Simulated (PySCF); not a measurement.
# PmCl3: ligand-field states, part 2 of 2

PySCF 2.14.0. Atoms count from 0.

### Step 4. Ligand-field states: state-averaged CASSCF (basis ANO-RCC-VDZP)

Job settings and geometry (Å):

```
{"job": {"kind": "lf", "basis": "ANO-RCC-VDZP", "nevpt": false}, "charge": 0, "metal": "Pm", "open_shell": "f4"}
Pm     0.000000     0.000000     0.000000
Cl     2.500000     0.000000     0.000000
Cl    -1.250000     2.165064     0.000000
Cl    -1.250000    -2.165064     0.000000
```

With the program's defaults for keys left out, this is: state-averaged CASSCF of the metal f shell, state-interaction spin-orbit coupling.

The program printed:

```text
basis functions 122, electrons 112, active (4e, 7o)
stage 1: DIIS on the effective Fock matrix, level shift 0.30
cycle   1  E = -11398.2774928855  dE = -1.140e+04  max|g| = 9.448e-01
cycle   2  E = -11398.2856930566  dE = -8.200e-03  max|g| = 2.138e+00
cycle   3  E = -11399.0282524948  dE = -7.426e-01  max|g| = 5.790e-01
cycle   4  E = -11399.2115034455  dE = -1.833e-01  max|g| = 1.507e-01
cycle   5  E = -11399.1593795034  dE =  5.212e-02  max|g| = 2.324e-01
cycle   6  E = -11398.3307815521  dE =  8.286e-01  max|g| = 1.253e+00
cycle   7  E = -11390.8672400138  dE =  7.464e+00  max|g| = 4.931e+00
cycle   8  E = -11379.5376294868  dE =  1.133e+01  max|g| = 6.727e+00
cycle   9  E = -11373.0592987192  dE =  6.478e+00  max|g| = 6.639e+00
cycle  10  E = -11369.5424567897  dE =  3.517e+00  max|g| = 7.148e+00
cycle  11  E = -11366.4231058072  dE =  3.119e+00  max|g| = 9.489e+00
cycle  12  E = -11364.2013754657  dE =  2.222e+00  max|g| = 9.678e+00
cycle  13  E = -11362.2504703905  dE =  1.951e+00  max|g| = 7.919e+00
cycle  14  E = -11363.1734794719  dE = -9.230e-01  max|g| = 7.797e+00
cycle  15  E = -11363.5147736302  dE = -3.413e-01  max|g| = 7.706e+00
stage 2: quasi-Newton rotations from the point of smallest gradient
cycle  17  E = -11399.2374393632  dE = -2.594e-02  max|g| = 8.843e-02
cycle  18  E = -11399.2467801502  dE = -9.341e-03  max|g| = 1.406e-02
cycle  19  E = -11399.2469821706  dE = -2.020e-04  max|g| = 1.992e-03
cycle  20  E = -11399.2470038262  dE = -2.166e-05  max|g| = 6.672e-04
cycle  21  E = -11399.2470054451  dE = -1.619e-06  max|g| = 1.855e-04
cycle  22  E = -11399.2470056353  dE = -1.901e-07  max|g| = 8.061e-05
cycle  23  E = -11399.2470056490  dE = -1.370e-08  max|g| = 2.433e-05
cycle  24  E = -11399.2470056501  dE = -1.181e-09  max|g| = 4.879e-06
converged average energy = -11399.2470056501

 mult deg   label        CASSCF/cm-1   NEVPT2/cm-1
   5   2   5I                  1.4
   5   1   5A2''              88.9
   5   2   5E'               103.8
   5   2   5E''              151.4
   5   1   5A1''             237.0
   5   2   5E'               309.8
   5   2   5E''              421.4
   5   1   5A1'              467.8
   5   1   5A2'            14842.6
   5   2   5E'             14856.0
   5   2   5E''            14868.9
   5   1   5A1'            14999.3
   5   1   5A2''           15191.8
   5   1   5A1''           15291.0
   3   1   3A2'            17727.8
   3   2   3E''            17733.1
   3   2   3E'             17748.4
   3   1   3A1''           17762.5
   3   1   3A2''           17815.4
   3   2   3E'             17844.5
   3   2   3E''            17898.7
   3   2   3K              17956.8
   3   2   3E''            17984.6
   3   2   3E''            22426.5
   3   2   3E'             22540.5
   3   1   3A1''           22662.9
   3   1   3A2''           22701.0
   3   2   3E'             22882.4
   3   2   3E''            23060.5
   3   1   3A2'            23130.2
   5   1   5A1'            23382.4
   5   2   5E''            23393.1
   5   2   5E'             23438.6
   5   2   5E'             23514.7
   5   1   5A2''           23639.3
   5   1   5A1''           23733.6
   3   2   3E'             24322.2
   3   1   3A2''           24461.0
   3   1   3A1''           24534.1
   3   2   3E'             24608.4
   3   1   3A1'            24614.9
   3   2   3E''            24630.3
   3   2   3E'             24726.2
   3   1   3A2''           24773.1
   3   1   3A1''           24829.8
   3   2   3E''            24842.8
   3   1   3A1'            24911.4
   3   2   3E'             24929.8
   3   2   3E''            25080.7
   3   1   3A2'            25229.7
   3   1   3A1'            25231.1
   3   2   3E'             25329.8
   3   2   3E''            25338.9
   3   2   3E''            26873.0
   3   1   3A1'            26887.7
   3   2   3E'             27132.7
   3   1   3A2'            27652.1
   3   2   3E''            27913.5
   1   1   1A1'            28221.8
   1   2   1E''            28251.0

spin-orbit levels / cm-1
      0.00  x2  5I 0.70 5E'' 0.20 5E' 0.06
     86.39  x1  5E'' 0.44 5E' 0.38 5A2'' 0.15
    149.13  x1  5E'' 0.44 5E' 0.23 5E' 0.14
    172.59  x2  5E' 0.31 5E' 0.22 5A2'' 0.18
    294.96  x2  5E'' 0.29 5E' 0.28 5A1' 0.14
    367.91  x1  5E'' 0.46 5A1' 0.29 5E' 0.18
   1537.66  x2  5I 0.63 5E'' 0.26 5E' 0.06
   1598.15  x2  5E' 0.32 5I 0.21 5E'' 0.20
   1678.80  x1  5E'' 0.32 5A2'' 0.28 5E' 0.16
   1708.31  x1  5E'' 0.39 5A1'' 0.29 5E' 0.28
   1767.32  x2  5E' 0.36 5E'' 0.29 5E' 0.20
   1804.43  x2  5A1' 0.28 5E'' 0.27 5A2'' 0.19
   1811.62  x1  5E' 0.54 5E'' 0.35 5E' 0.09
   3223.69  x1  5I 0.66 5E'' 0.27 5E' 0.04
   3223.73  x1  5I 0.65 5E'' 0.27 5E' 0.04
   3268.32  x2  5E' 0.35 5I 0.28 5E'' 0.17
   3345.10  x2  5E'' 0.38 5E' 0.21 5A2'' 0.19
   3400.43  x1  5E' 0.50 5E'' 0.33 5E'' 0.08
   3431.77  x1  5E' 0.41 5E'' 0.23 5E'' 0.20
   3464.55  x2  5A1' 0.34 5E' 0.21 5A1'' 0.15
   3487.25  x2  5E'' 0.56 5A2'' 0.16 5A1'' 0.12
   3494.15  x1  5E' 0.61 5A1' 0.25 5E' 0.10
   5017.18  x2  5I 0.77 5E'' 0.21
   5074.69  x1  5E' 0.35 5E'' 0.29 5I 0.29
   5075.04  x1  5E' 0.33 5E'' 0.30 5I 0.28
   5121.38  x2  5E'' 0.39 5A1'' 0.23 5A2'' 0.21
   5173.71  x2  5E' 0.44 5E' 0.37 5E'' 0.16
   5228.32  x1  5E'' 0.39 5A1'' 0.27 5E' 0.26
   5228.35  x1  5E'' 0.42 5A2'' 0.28 5E' 0.19
   5277.99  x2  5A1' 0.36 5A2'' 0.16 5A1'' 0.15
```

Wall time 24 s (1 thread of Arm Neoverse V2, shared host); peak memory 0.42 GiB.

From this job:

```tsv
quantity	value
spin-orbit constant ζ	1060 cm⁻¹
```

Powder susceptibility:

```tsv
T (K)	χT (cm³ K/mol)	μ(eff)
2	0.647	2.27
20	0.704	2.37
100	0.846	2.60
300	0.966	2.78
```

### Step 5. Ligand-field states: state-averaged CASSCF (loose 0.01)

Job settings and geometry (Å):

```
{"job": {"kind": "lf", "basis": {"metal": "x2c-TZVPall", "ligand": "x2c-SVPall"}, "nevpt": false, "max_cycle": 66, "conv": 0.01}, "charge": 0, "metal": "Pm", "open_shell": "f4"}
Pm     0.000000     0.000000     0.000000
Cl     2.500000     0.000000     0.000000
Cl    -1.250000     2.165064     0.000000
Cl    -1.250000    -2.165064     0.000000
```

Level: state-averaged CASSCF of the metal f shell, state-interaction spin-orbit coupling.

The program printed:

```text
basis functions 158, electrons 112, active (4e, 7o)
stage 1: DIIS on the effective Fock matrix, level shift 0.30
cycle   1  E = -11397.5572585658  dE = -1.140e+04  max|g| = 1.112e+00
cycle   2  E = -11398.3804782581  dE = -8.232e-01  max|g| = 1.571e+00
cycle   3  E = -11398.8819924448  dE = -5.015e-01  max|g| = 6.760e-01
cycle   4  E = -11398.9678610435  dE = -8.587e-02  max|g| = 2.322e-01
cycle   5  E = -11399.0215642522  dE = -5.370e-02  max|g| = 9.019e-02
cycle   6  E = -11399.0071364180  dE =  1.443e-02  max|g| = 1.663e-01
cycle   7  E = -11398.9640709309  dE =  4.307e-02  max|g| = 2.332e-01
cycle   8  E = -11398.5639134840  dE =  4.002e-01  max|g| = 8.027e-01
cycle   9  E = -11396.0419626058  dE =  2.522e+00  max|g| = 2.829e+00
cycle  10  E = -11384.7611242065  dE =  1.128e+01  max|g| = 6.342e+00
cycle  11  E = -11373.7421802234  dE =  1.102e+01  max|g| = 5.931e+00
cycle  12  E = -11367.6495314617  dE =  6.093e+00  max|g| = 8.734e+00
cycle  13  E = -11364.4560262171  dE =  3.194e+00  max|g| = 1.004e+01
cycle  14  E = -11363.0864149120  dE =  1.370e+00  max|g| = 9.474e+00
cycle  15  E = -11361.9430297815  dE =  1.143e+00  max|g| = 8.038e+00
stage 2: quasi-Newton rotations from the point of smallest gradient
cycle  17  E = -11399.0382562457  dE = -1.669e-02  max|g| = 5.871e-02
cycle  18  E = -11399.0406846962  dE = -2.428e-03  max|g| = 2.311e-02
cycle  19  E = -11399.0409960494  dE = -3.114e-04  max|g| = 2.366e-03
converged average energy = -11399.0409960494

 mult deg   label        CASSCF/cm-1   NEVPT2/cm-1
   5   2   5I                  1.2
   5   1   5A2''             144.2
   5   2   5E'               144.7
   5   2   5E''              172.8
   5   1   5A1''             290.0
   5   2   5E'               376.1
   5   2   5E''              501.1
   5   1   5A1'              552.9
   5   1   5A2'            14780.8
   5   2   5E''            14803.3
   5   2   5E'             14806.1
   5   1   5A1'            14977.2
   5   1   5A2''           15219.8
   5   1   5A1''           15320.2
   3   1   3A2'            17680.1
   3   2   3E''            17686.2
   3   2   3E'             17703.7
   3   1   3A1''           17719.9
   3   1   3A2''           17771.4
   3   2   3E'             17801.8
   3   2   3E''            17857.5
   3   2   3K              17921.2
   3   2   3E''            17961.9
   3   2   3E''            22297.0
   3   2   3E'             22439.3
   3   1   3A1''           22590.2
   3   1   3A2''           22626.6
   3   2   3E'             22839.2
   3   2   3E''            23042.7
   3   1   3A2'            23121.4
   5   1   5A1'            23320.8
   5   2   5E''            23344.2
   5   2   5E'             23386.9
   5   2   5E'             23477.8
   5   1   5A2''           23628.4
   5   1   5A1''           23719.0
   3   2   3E'             24210.4
   3   1   3A2''           24384.7
   3   1   3A1''           24451.9
   3   1   3A1'            24481.7
   3   2   3E''            24503.1
   3   2   3E'             24529.1
   3   2   3E'             24619.8
   3   1   3A2''           24665.7
   3   1   3A1''           24721.1
   3   2   3E''            24781.5
   3   2   3E'             24840.7
   3   1   3A1'            24851.0
   3   2   3E''            25014.7
   3   1   3A2'            25188.1
   3   1   3A1'            25189.0
   3   2   3E''            25321.2
   3   2   3E'             25334.9
   3   2   3E''            26781.0
   3   1   3A1'            26796.0
   3   2   3E'             27087.8
   3   1   3A2'            27532.3
   3   2   3E''            27839.3
   1   1   1A1'            28070.6
   1   2   1E''            28103.4

spin-orbit levels / cm-1
      0.00  x2  5I 0.71 5E'' 0.20 5E' 0.06
    112.96  x1  5E'' 0.45 5E' 0.38 5A2'' 0.15
    173.26  x1  5E'' 0.46 5E' 0.25 5A1'' 0.13
    219.41  x2  5E' 0.32 5E' 0.21 5A2'' 0.18
    361.27  x2  5E'' 0.29 5E' 0.29 5A1' 0.13
    442.45  x1  5E'' 0.46 5A1' 0.29 5E' 0.19
   1533.32  x2  5I 0.64 5E'' 0.26 5E' 0.06
   1615.21  x2  5E' 0.33 5E'' 0.21 5I 0.21
   1712.62  x1  5E'' 0.34 5A2'' 0.28 5E' 0.17
   1743.94  x1  5E'' 0.38 5A1'' 0.29 5E' 0.28
   1818.14  x2  5E' 0.36 5E'' 0.29 5E' 0.20
   1865.32  x2  5A1' 0.28 5E'' 0.28 5A2'' 0.19
   1875.32  x1  5E' 0.56 5E'' 0.35 5E' 0.07
   3212.24  x1  5I 0.66 5E'' 0.27 5E' 0.04
   3212.29  x1  5I 0.66 5E'' 0.27 5E' 0.04
   3275.39  x2  5E' 0.36 5I 0.28 5E'' 0.18
   3368.17  x2  5E'' 0.38 5E' 0.21 5A2'' 0.19
   3437.17  x1  5E' 0.49 5E'' 0.32 5E'' 0.09
   3469.92  x1  5E' 0.40 5E'' 0.24 5E'' 0.18
   3513.13  x2  5A1' 0.35 5E' 0.21 5A1'' 0.14
   3542.72  x2  5E'' 0.57 5A2'' 0.16 5A1'' 0.12
   3551.87  x1  5E' 0.63 5A1' 0.25 5E' 0.08
   4996.34  x2  5I 0.77 5E'' 0.21
   5070.73  x1  5E' 0.35 5E'' 0.30 5I 0.28
   5071.06  x1  5E' 0.35 5E'' 0.31 5I 0.28
   5131.80  x2  5E'' 0.40 5A1'' 0.24 5A2'' 0.21
   5197.94  x2  5E' 0.44 5E' 0.37 5E'' 0.16
   5263.85  x1  5E'' 0.42 5A2'' 0.28 5E' 0.20
   5265.64  x1  5E'' 0.40 5A1'' 0.27 5E' 0.25
   5323.79  x2  5A1' 0.36 5A2'' 0.16 5E' 0.15
```

It took 15 s on 1 thread of Arm Neoverse V2, shared host; peak memory 0.46 GiB.

These settings were drawn to be risky; the run ended normally, but its values are left out of the summary.

### Step 6. Ligand field across the series

From the CASSCF states (cm⁻¹; the spread is that of the fitted one-electron ligand-field levels):

```tsv
step	setting	ground state	next state	orbital spread	ζ	μ(eff), 300 K
2	as given	5I	5I at 143	1544	1057	2.77
3	solvent water	5I	5A2'' at 21	1166	1058	2.78
4	basis ANO-RCC-VDZP	5I	5A2'' at 88	1315	1060	2.78
```

### Step 7. What came out

This closing draws on all 2 parts.

```
                                                         quantity       value
            spin-orbit constant ζ (step 2, state-averaged CASSCF)   1057 cm⁻¹
ground multiplicity, μ(eff) at 300 K (step 2, 3 donors at 2.50 Å)  5, 2.77 μB
ground multiplicity, μ(eff) at 300 K (step 3, 3 donors at 2.50 Å)  5, 2.78 μB
ground multiplicity, μ(eff) at 300 K (step 4, 3 donors at 2.50 Å)  5, 2.78 μB
```

In step 2, χT goes from 0.65 at 2 K to 0.96 cm³ K/mol at 300 K, as higher levels fill or mix in. The spread of the ligand-field levels runs from 1166 cm⁻¹ (solvent water) to 1544 cm⁻¹ (as given); μ(eff) at 300 K: 2.77 to 2.78 μB.
